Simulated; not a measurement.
**AlRuBr2: properties of a relaxed candidate**

This session takes a relaxed cell of AlRuBr2 and sets out to compute bands, density of states and charges.

Method: DFT PBE, scalar-relativistic, plane waves, PAW.

2 further runs of the same task are left out: 2 that didn't finish.

## Step 1: The starting structure

Symmetry: P4/nmm, No. 129, tetragonal system. Conventional cell: a = 4.558 Å, b = 4.558 Å, c = 7.446 Å, α = 90.00°, β = 90.00°, γ = 90.00°. Al (site symmetry 4mm) is surrounded by 4 Ru at 2.83 Å and 9 Br at 3.06 to 3.24 Å. Ru (site symmetry -4m2) is surrounded by 4 Br at 2.66 Å and 4 Al at 2.83 Å. Around Br (site symmetry 4mm) lie 4 Ru at 2.66 Å and 5 Al at 3.06 to 3.24 Å. Br (site symmetry -4m2) has 4 Al at 3.06 Å as nearest neighbours.

Coordinates:

```xyz
8
Lattice="4.5583 0.0000 0.0000 0.0000 4.5583 0.0000 0.0000 0.0000 7.4458" Properties=species:S:1:pos:R:3 pbc="T T T"
Al    2.2791    0.0000    5.7642
Al    0.0000    2.2791    1.6816
Ru    0.0000    0.0000    0.0000
Ru    2.2791    2.2791    0.0000
Br    2.2791    0.0000    1.3793
Br    0.0000    2.2791    6.0666
Br    0.0000    0.0000    3.7229
Br    2.2791    2.2791    3.7229
```

The cell was relaxed beforehand at this level, from a database cell with other species swapped in; it is a trial structure. At a tolerance of 0.05 Å it has space group P4/nmm (No. 129); it has 19.34 Å³/atom, an uncorrected energy of +0.30 eV/atom over the elements.

## Step 2: Electronic structure at the relaxed geometry

Contents of input.yaml:

```yaml
crystal:
  lattice:
    - [4.5582550312, 0.0, 0.0]
    - [0.0, 4.5582550312, 0.0]
    - [0.0, 0.0, 7.4458321139]
  atoms:
    - { symbol: Al, position: [0.5, 0.0, 0.7741539587] }
    - { symbol: Al, position: [0.0, 0.5, 0.2258460413] }
    - { symbol: Ru, position: [0.0, 0.0, 0.0], spin: 0.96 }
    - { symbol: Ru, position: [0.5, 0.5, 0.0], spin: 0.96 }
    - { symbol: Br, position: [0.5, 0.0, 0.1852390354] }
    - { symbol: Br, position: [0.0, 0.5, 0.8147609646] }
    - { symbol: Br, position: [0.0, 0.0, 0.5] }
    - { symbol: Br, position: [0.5, 0.5, 0.5] }
basis:
  ecutwfc: 420
kpoints:
  mp_grid: { grid: [8, 8, 6] }
  band_path:
    path:
      - [[0.0, 0.0, 0.0], [0.0, 0.5, 0.0], [0.5, 0.5, 0.0], [0.0, 0.0, 0.0], [0.0, 0.0, 0.5], [0.0, 0.5, 0.5], [0.5, 0.5, 0.5], [0.0, 0.0, 0.5]]
      - [[0.0, 0.5, 0.0], [0.0, 0.5, 0.5]]
      - [[0.5, 0.5, 0.0], [0.5, 0.5, 0.5]]
    npoints: 14
hamiltonian:
  xc: pbe
scf:
  occupations: { method: gaussian, width: 0.1 }
  n_extra_bands: 20
output:
  forces: true
  stress: true
  eigenvalues: true
  populations: true
  dos: { projected: true, de: 0.02, nscf_kmesh: { grid: [10, 10, 8] } }
  bader: true
  write_density: true
  write_potential: true
  elf: true
  volumetric_format: npy
magnetization:
  spin_polarized: true
checkpoint:
  read: start.run
  write: ck
  compress: false
  write_wavefunctions: false
  write_every: 100000
```

Launch:

```sh
dft run input.yaml --threads 1 --pin off --max-ram 2560MiB --backend cpu --events-out ev --progress --plain --runs-dir out
```

The log of the run:

```text
Warning: RAYON_NUM_THREADS=1 ignored (pool sized by the plan → 1); use --threads N
scf.n_extra_bands = 20 over 33 filled bands (N_el = 66.0): the run solves 53 bands
Engine: dft, aarch64-unknown-linux-gnu
Pseudopotentials: kind: paw
Pseudopotential: Al, paw, valence charge 3, recommended cutoff 420 eV (normal), Al.paw
Pseudopotential: Ru, paw, valence charge 16, recommended cutoff 420 eV (normal), Ru.paw
Pseudopotential: Br, paw, valence charge 7, recommended cutoff 420 eV (normal), Br.paw
Functional definition: PBE
  parameter kappa = 0.804
  parameter beta = 0.06672455060314922
  exchange = pbe_x(kappa = kappa, mu = beta*pi^2/3)
  correlation = pbe_c(beta = beta)
Crystal: 8 atoms, lattice volume = 154.707 Å³
Basis set: ecut = 420 eV, 3025 PW (Γ), exchange–correlation on 64×64×100 points (8 copies of the dense FFT grid, shifted against one another)
Bands: 53, of which v1, the nominal top of the filled ones, is band 33 counted from 1 (32 counted from 0)
Symmetry: 16 space group operations
Space group: P4/nmm (ITA 129), of the structure as read, at distance tolerance 5.4e-5 Å
Magnetic group: BNS 129.411 (UNI 1071), of the structure as read, at distance tolerance 5.4e-5 Å
k-points: 60 of 384
Non-local potential: Al, projectors of the file, l = 0: 2, l = 1: 2, l = 2: 1
Non-local potential: Ru, projectors of the file, l = 0: 3, l = 1: 2, l = 2: 2, l = 3: 1
Non-local potential: Br, projectors of the file, l = 0: 2, l = 1: 2, l = 2: 2
PAW form: soft (Blöchl's): semilocal exchange-correlation on the pseudo side does not see the compensation charge
PAW one-centre angular grid: Al, 110 points (default); XC on 64 Gauss nodes
PAW one-centre angular grid: Ru, 590 points (default); XC on 64 Gauss nodes
PAW one-centre angular grid: Br, 110 points (default); XC on 64 Gauss nodes
Initial density: read from a saved state, or passed on in memory by an earlier SCF of this step, an earlier step, the calling program or the single point that the run made first
Starting moments: Σ|m| = 1.92 μB on 2 of 8 sites; this step starts from the density that it was given
Initial wavefunctions: pseudopotential atomic-orbital guess
Functional: x = pbe(κ = 0.804, μ = 0.2195149727645171), c = pbe(β = 0.06672455060314922)
iter 1 solved again at ethr=9.25e-7 eV; its pass at ethr=3.10e-3 eV (dr2=6.10e-4 eV) is discarded
SCF iter   1: F=—  HF=-23962.720047 eV  |F-HF|=—  |Δ(HF+E_count)|=         —  Δρ=1.06e-6 (↑8.96e-7 ↓1.06e-6)  dr2=1.02e-9  dr2_m=7.24e-10  M=2.042 μB ∫|m|=2.213 μB  β_m=0.30  ethr=9.25e-7  ⟨swp⟩=4.9  Hψ=54034  notcnv=0  defer=1
eigensolver tolerance schedule: the retry pair's looser diagonalisation over-reported the residual by 596115.44 of it (diagonalisation noise at an unbounded share of the residual, at the tolerance the schedule requests for it); recorded, not acted on — ethr = c·dr2/N_el stays at c = 1.0e-1
preconditioner: auto → Kerker (q_TF=auto, 2.367 Å⁻¹)  [metal: Δε(μ)=0.022 eV  Ē_g=10.934 eV  σ=0.100 eV  W_gap=0.12  n_scr=36 (ndim 8)  ℏωp=21.1 eV  f_vac=0.000  D(μ)=3.32/eV (n_scr^D=20)]
spin=Collinear: Kerker preconditioning applied to the charge; magnetization (m = ρ↑ − ρ↓) channel mixes plain (no charge-response kernel on spin).
SCF iter   2: F=—  HF=-23962.720047 eV  |F-HF|=—  |Δ(HF+E_count)|=   1.55e-7  Δρ=2.71e-7 (↑2.71e-7 ↓2.70e-7)  dr2=1.41e-10  dr2_m=5.47e-11  M=2.042 μB ∫|m|=2.213 μB  β_m=0.27  ethr=1.55e-12  ⟨swp⟩=17.6  Hψ=51930  notcnv=0
SCF iter   3: F=-23962.720047 eV  HF=-23962.720047 eV  |F-HF|=1.09e-11  |Δ(HF+E_count)|=    0.00e0  Δρ=2.07e-7 (↑1.91e-7 ↓2.07e-7)  dr2=4.45e-11  dr2_m=3.22e-11  M=2.042 μB ∫|m|=2.213 μB  ethr=1.00e-12  ⟨swp⟩=4.6  Hψ=24063  notcnv=0
SCF 1 converged in 3 iterations: F = -23962.720047 eV  dr2 = 4.45e-11
NSCF: frozen V_eff on 129 k-points
NSCF: frozen V_eff on 105 k-points
SCF converged after 3 iterations
Magnetization: 2.0424 μB (34.0212 up, 31.9788 down)
Absolute magnetization: 2.2107 μB (∫|ρ↑−ρ↓|, with the PAW one-centre terms)
Spin contamination: 0.0459 ħ² per cell (⟨S²⟩ above its minimum at these occupations)
Per-site moments (μB) at R_I (Å): [(-0.02397414088114051, 1.1683468248856756), (-0.02397414088114047, 1.1683468248856756), (0.8738911200701114, 1.0988907833846975), (0.8738911200701115, 1.0988907833846975), (0.09750676390155283, 1.0988907833846975), (0.09750676390155281, 1.0988907833846975), (0.0003044284915225859, 1.2620980453358102), (0.00030442849152258433, 1.2620980453358102)]
Free energy (F): -23962.720047 eV
Harris-Foulkes:  -23962.720047 eV  (|F-HF|=1.09e-11)
Internal energy: -23962.703438 eV  (E = F + TS)
E sigma→0 (E₀):  -23962.711742 eV
Entropy (-TS):   -0.016609 eV (-2.076 meV/atom)
Fermi energy:    10.196986 eV
--- Per-component energies (eV) ---
  E_band       = -392.378483
  E_kinetic    = 1608.297061
  E_local      = -6144.608302  (includes V_loc(G=0)·N_el)
  E_nonlocal   = 996.991706
  E_hartree    = 2296.679226
  E_xc         = -1512.715420
  E_vxc        = -943.741019  (∫ρ·V_xc dr)
  E_paw        = -16846.879436  (= ΣΔE_a)
  E_vpaw       = -502.676304  (= ΣTr[D̂ρ^β])
  E_aug_tail   = -0.000386  (compensation charges beyond the density's cutoff)
  E_ewald      = -4360.467887
  E_smearing   = -0.016609  (= −TS)
  E_closure    = -0.000000  (closes the sum)
  Σ components = -23962.720047   (vs F -23962.720047, Δ=0.00e0)
--- Forces (eV/Å), atoms counted from 1 ---
  atom   1  Al     0.00000000     0.00000000     0.00102143
  atom   2  Al    -0.00000000     0.00000000    -0.00102143
  atom   3  Ru    -0.00000000     0.00000000     0.00000000
  atom   4  Ru     0.00000000     0.00000000    -0.00000000
  atom   5  Br    -0.00000000     0.00000000     0.00547874
  atom   6  Br     0.00000000     0.00000000    -0.00547874
  atom   7  Br     0.00000000     0.00000000     0.00000000
  atom   8  Br    -0.00000000     0.00000000    -0.00000000
  max |Σ_I F_I| component: 1.47e-17 eV/Å
--- Stress (GPa, compression-positive) ---
       -0.012750       0.000000      -0.000000
        0.000000      -0.012750       0.000000
       -0.000000       0.000000       0.015552
  P = ⅓ Tr σ = -0.0033 GPa (-0.033 kbar)
--- Band table (eV; the first three rows and the last of 120) ---
  k-point 0 ↑: bands = ["-62.3147", "-62.3038", "-32.5067", "-32.5067", "-32.4270", "-32.4270", "-32.2050", "-32.1858", "-7.0686", "-6.6403", "-5.3650", "-4.0924", "2.8459", "3.5329", "4.1847", "4.1847", "4.2205", "4.2205", "6.0864", "6.1674", "6.1674", "6.4730", "6.6532", "7.2811", "7.6553", "8.7684", "8.8000", "8.8000", "8.8805", "8.8805", "9.2987", "9.3193", "10.0570", "10.1176", "10.1176", "11.7385", "12.7166", "13.2490", "13.4146", "13.4161", "13.4161", "14.4099", "14.4099", "15.7417", "16.5433", "16.6284", "16.9540", "16.9540", "16.9682", "18.1161", "18.5908", "19.5649", "19.5649"]
  k-point 1 ↑: bands = ["-62.3147", "-62.3038", "-32.5067", "-32.5067", "-32.4269", "-32.4269", "-32.2049", "-32.1859", "-7.0441", "-6.6736", "-5.3573", "-4.0920", "2.9357", "3.5296", "4.0508", "4.0508", "4.3759", "4.3759", "5.4446", "6.1452", "6.1452", "6.6533", "6.9591", "7.1678", "7.9097", "8.7309", "8.7309", "8.9501", "8.9501", "8.9643", "9.2988", "9.3564", "10.0570", "10.0883", "10.0883", "11.4828", "12.4171", "13.4457", "13.4599", "13.5466", "13.5466", "14.5024", "14.5024", "15.3870", "16.3681", "16.4337", "16.4337", "16.7348", "17.3444", "17.9979", "18.7660", "19.6382", "20.1494"]
  k-point 2 ↑: bands = ["-62.3147", "-62.3038", "-32.5067", "-32.5067", "-32.4269", "-32.4269", "-32.2049", "-32.1859", "-6.9758", "-6.7591", "-5.3423", "-4.0912", "3.1502", "3.5649", "3.9508", "3.9508", "4.5215", "4.5215", "4.7101", "6.0982", "6.0982", "6.6537", "6.9908", "7.2955", "8.4559", "8.6312", "8.6312", "9.0715", "9.0715", "9.2939", "9.3262", "9.5421", "10.0046", "10.0046", "10.0570", "10.8442", "12.0862", "13.5672", "13.6282", "13.9571", "13.9571", "14.6601", "14.6850", "14.6850", "15.5101", "15.5101", "16.1315", "16.9448", "17.8791", "18.1183", "18.7569", "19.9668", "20.2578"]
  k-point 59 ↓: bands = ["-61.6476", "-61.6476", "-31.7667", "-31.7667", "-31.6647", "-31.6647", "-31.6057", "-31.6057", "-6.4960", "-6.4960", "-4.8196", "-4.8196", "3.0062", "3.0062", "3.3954", "3.3954", "4.7833", "4.7833", "5.9199", "5.9199", "6.0670", "6.0670", "6.7275", "6.7275", "8.6321", "8.6321", "9.1232", "9.1232", "9.3685", "9.3685", "9.7829", "9.7829", "10.6442", "10.6442", "10.6960", "10.6960", "13.5504", "13.5504", "14.5732", "14.5732", "14.7268", "14.7268", "17.5893", "17.5893", "17.8271", "17.8271", "17.9698", "17.9698", "18.8973", "18.8973", "19.5577", "19.5577", "20.2456"]
--- Löwdin populations: 8 sites ---
  site symbol       q [e]    m [muB]
     0     Al      2.9361    -0.0481
     1     Al      2.9361    -0.0481
     2     Ru     15.9414     0.9319
     3     Ru     15.9414     0.9319
     4     Br      6.7673     0.1451
     5     Br      6.7673     0.1451
     6     Br      7.1177    -0.0021
     7     Br      7.1177    -0.0021
  spilling = 0.007197 (of n_electrons = 66.000000)
--- Bader charges: 8 sites ---
  site symbol  charge [e]  shift [e]    m [muB]
     0     Al      1.1807     0.0094    -0.0302
     1     Al      1.1808     0.0094    -0.0302
     2     Ru     -0.2414     0.0076     0.9408
     3     Ru     -0.2413     0.0076     0.9408
     4     Br     -0.3299     0.0005     0.1101
     5     Br     -0.3299     0.0005     0.1101
     6     Br     -0.6095     0.0023     0.0006
     7     Br     -0.6095     0.0023     0.0006
  estimated error of the sums over rays = 6.4e-4 e
```

It took 4.1 min on 1 thread of Arm Neoverse V1, shared host; peak memory 1.1 GiB.

start.run is the saved state of the run that this one goes on from.

Per atom:

```tsv
atom	moment in the atom's sphere (μB)	Löwdin electrons	Bader charge (e)	Bader volume (Å³)
Al1	-0.02	2.94	+1.18	12.7
Al2	-0.02	2.94	+1.18	12.7
Ru3	0.87	15.94	-0.24	19.0
Ru4	0.87	15.94	-0.24	19.0
Br5	0.10	6.77	-0.33	20.0
Br6	0.10	6.77	-0.33	20.0
Br7	0.00	7.12	-0.61	25.6
Br8	0.00	7.12	-0.61	25.6
```

The Löwdin counts miss 0.47 of the 66 electrons, which the atomic orbitals do not span, so they are no charges.

From bands.tsv, the levels nearest the Fermi level at the path's corners, in eV from the Fermi level:

```tsv
point	band 31 dn	band 32 dn	band 33 up	band 34 up	band 35 up	band 33 dn	band 34 dn	band 36 up
Γ	-0.48	-0.44	-0.14	-0.08	-0.08	0.31	0.31	1.54
X	0.19	0.19	-0.11	-0.11	0.55	0.38	0.38	0.55
M	-0.56	-0.56	-0.32	-0.32	0.79	0.45	0.45	0.79
Γ	-0.48	-0.44	-0.14	-0.08	-0.08	0.31	0.31	1.54
Z	-0.26	-0.11	-0.25	-0.22	-0.14	0.14	0.14	0.02
R	-0.18	-0.18	-0.49	-0.49	0.41	0.17	0.17	0.41
A	-0.41	-0.41	-0.32	-0.32	0.20	0.45	0.45	0.20
Z	-0.26	-0.11	-0.25	-0.22	-0.14	0.14	0.14	0.02
X	0.19	0.19	-0.11	-0.11	0.55	0.38	0.38	0.55
R	-0.18	-0.18	-0.49	-0.49	0.41	0.17	0.17	0.41
M	-0.56	-0.56	-0.32	-0.32	0.79	0.45	0.45	0.79
A	-0.41	-0.41	-0.32	-0.32	0.20	0.45	0.45	0.20
```

States per cell in windows of 1 eV, from dos.tsv and pdos.tsv (zero at the Fermi level):

```
from  to  total  Al 3s  Al 3p  Ru 4d  Br 4p
  -7  -6   3.94   0.35   0.30   0.42   2.65
  -6  -5   5.50   0.16   0.33   0.85   3.99
  -5  -4   3.10   0.33   0.25   0.44   1.96
  -4  -3   6.72   0.40   0.48   1.74   3.83
  -3  -2   4.78   0.27   0.32   1.97   2.05
  -2  -1   7.80   0.10   0.50   4.87   2.09
  -1   0   7.20   0.23   0.38   4.31   2.04
   0   1   4.83   0.49   0.20   2.82   1.07
   1   2   2.82   0.57   0.63   0.63   0.61
   2   3   2.06   0.14   0.83   0.23   0.40
   3   4   5.14   0.03   2.80   0.58   0.64
   4   5   3.70   0.02   2.10   0.43   0.49
   5   6   1.74   0.01   0.42   0.04   0.05
```

Below -7 eV lie 27 or so more states.

Density in a lattice plane of the grid's cell (edges 4.56 and 7.45 Å, at 0.000 of the third edge), which holds Al and Ru and Br.

Ten even steps from '0' (0.03 e/Å³) to '9' (10.09 e/Å³):
```
86200000000026
21000000000001
00000000000000
00000000000000
00000000000000
00000000000000
00000000000000
00000000000000
00100000000010
00100000000010
00000000000000
00000000000000
00000000000000
00000000000000
00000011100000
00000100010000
00000100010000
21000011100001
86200000000026
98400000000048
```
Columns run along the first of these edges and rows up along the second, over one cell in 14 and 20 even steps from the bottom left corner. Atoms in the plane (fractional): Al at (0.50, 0.77), Ru at (0.00, 0.00), Br at (0.50, 0.19), Br at (0.00, 0.50).

ELF in the same plane.

Ten even steps from '0' (0.01) to '9' (0.91):
```
66532222222356
65335643465335
33357731377533
12367414147632
01246314136421
22235521255322
77654444444567
89985222225899
04996200026994
01796200026971
04985100015894
89862011102689
77511367631157
22114899984112
00137974797310
11148800088411
32138820288312
65226886886225
67522577752257
15631222221365
```
Columns run along the first of these edges and rows up along the second, over one cell in 14 and 20 even steps from the bottom left corner. Atoms in the plane (fractional): Al at (0.50, 0.77), Ru at (0.00, 0.00), Br at (0.50, 0.19), Br at (0.00, 0.50).

Both are smooth fields of the valence electrons: close to the nuclei they are not physical.

Spin density (up less down) in a lattice plane of the grid's cell (edges 4.56 and 7.45 Å, at 0.000 of the third edge), which holds Al and Ru and Br.

Ten even steps from '0' (-0.01 e/Å³) to '9' (0.55 e/Å³):
```
43200000000023
22100000000012
00000000000000
00000000000000
00000000000000
00000000000000
00000000000000
00000000000000
00000000000000
00000000000000
00000000000000
00000000000000
00000000000000
00000000000000
00000000000000
00000000000000
00000000000000
21000000000001
44100000000014
96100000000016
```
Columns run along the first of these edges and rows up along the second, over one cell in 14 and 20 even steps from the bottom left corner. Atoms in the plane (fractional): Al at (0.50, 0.77), Ru at (0.00, 0.00), Br at (0.50, 0.19), Br at (0.00, 0.50).

Outside the cores ELF peaks at 0.92 beside Br, off the lines to its neighbours, 0.8 Å from Br; 0.90 in the shell around Br, 0.9 Å from Br; 0.78 on the Al–Ru line, 0.9 Å from Al.

## Step 3: Results

```
                 quantity                                    value
                      gap                             none (metal)
states at the Fermi level                     1.72 per eV per cell
            Bader charges  Al +1.18, Ru -0.24, Br -0.61 to -0.33 e
```

What this shows: Bands cross the Fermi level: a metal at this level of theory. Of the projected weight within 0.25 eV of the Fermi level, the largest part is Ru 4d (62 %) and Br 4p (27 %). Charge transfer between the atoms is strong (Bader charges up to 1.2 e). Other magnetic orders were not searched.
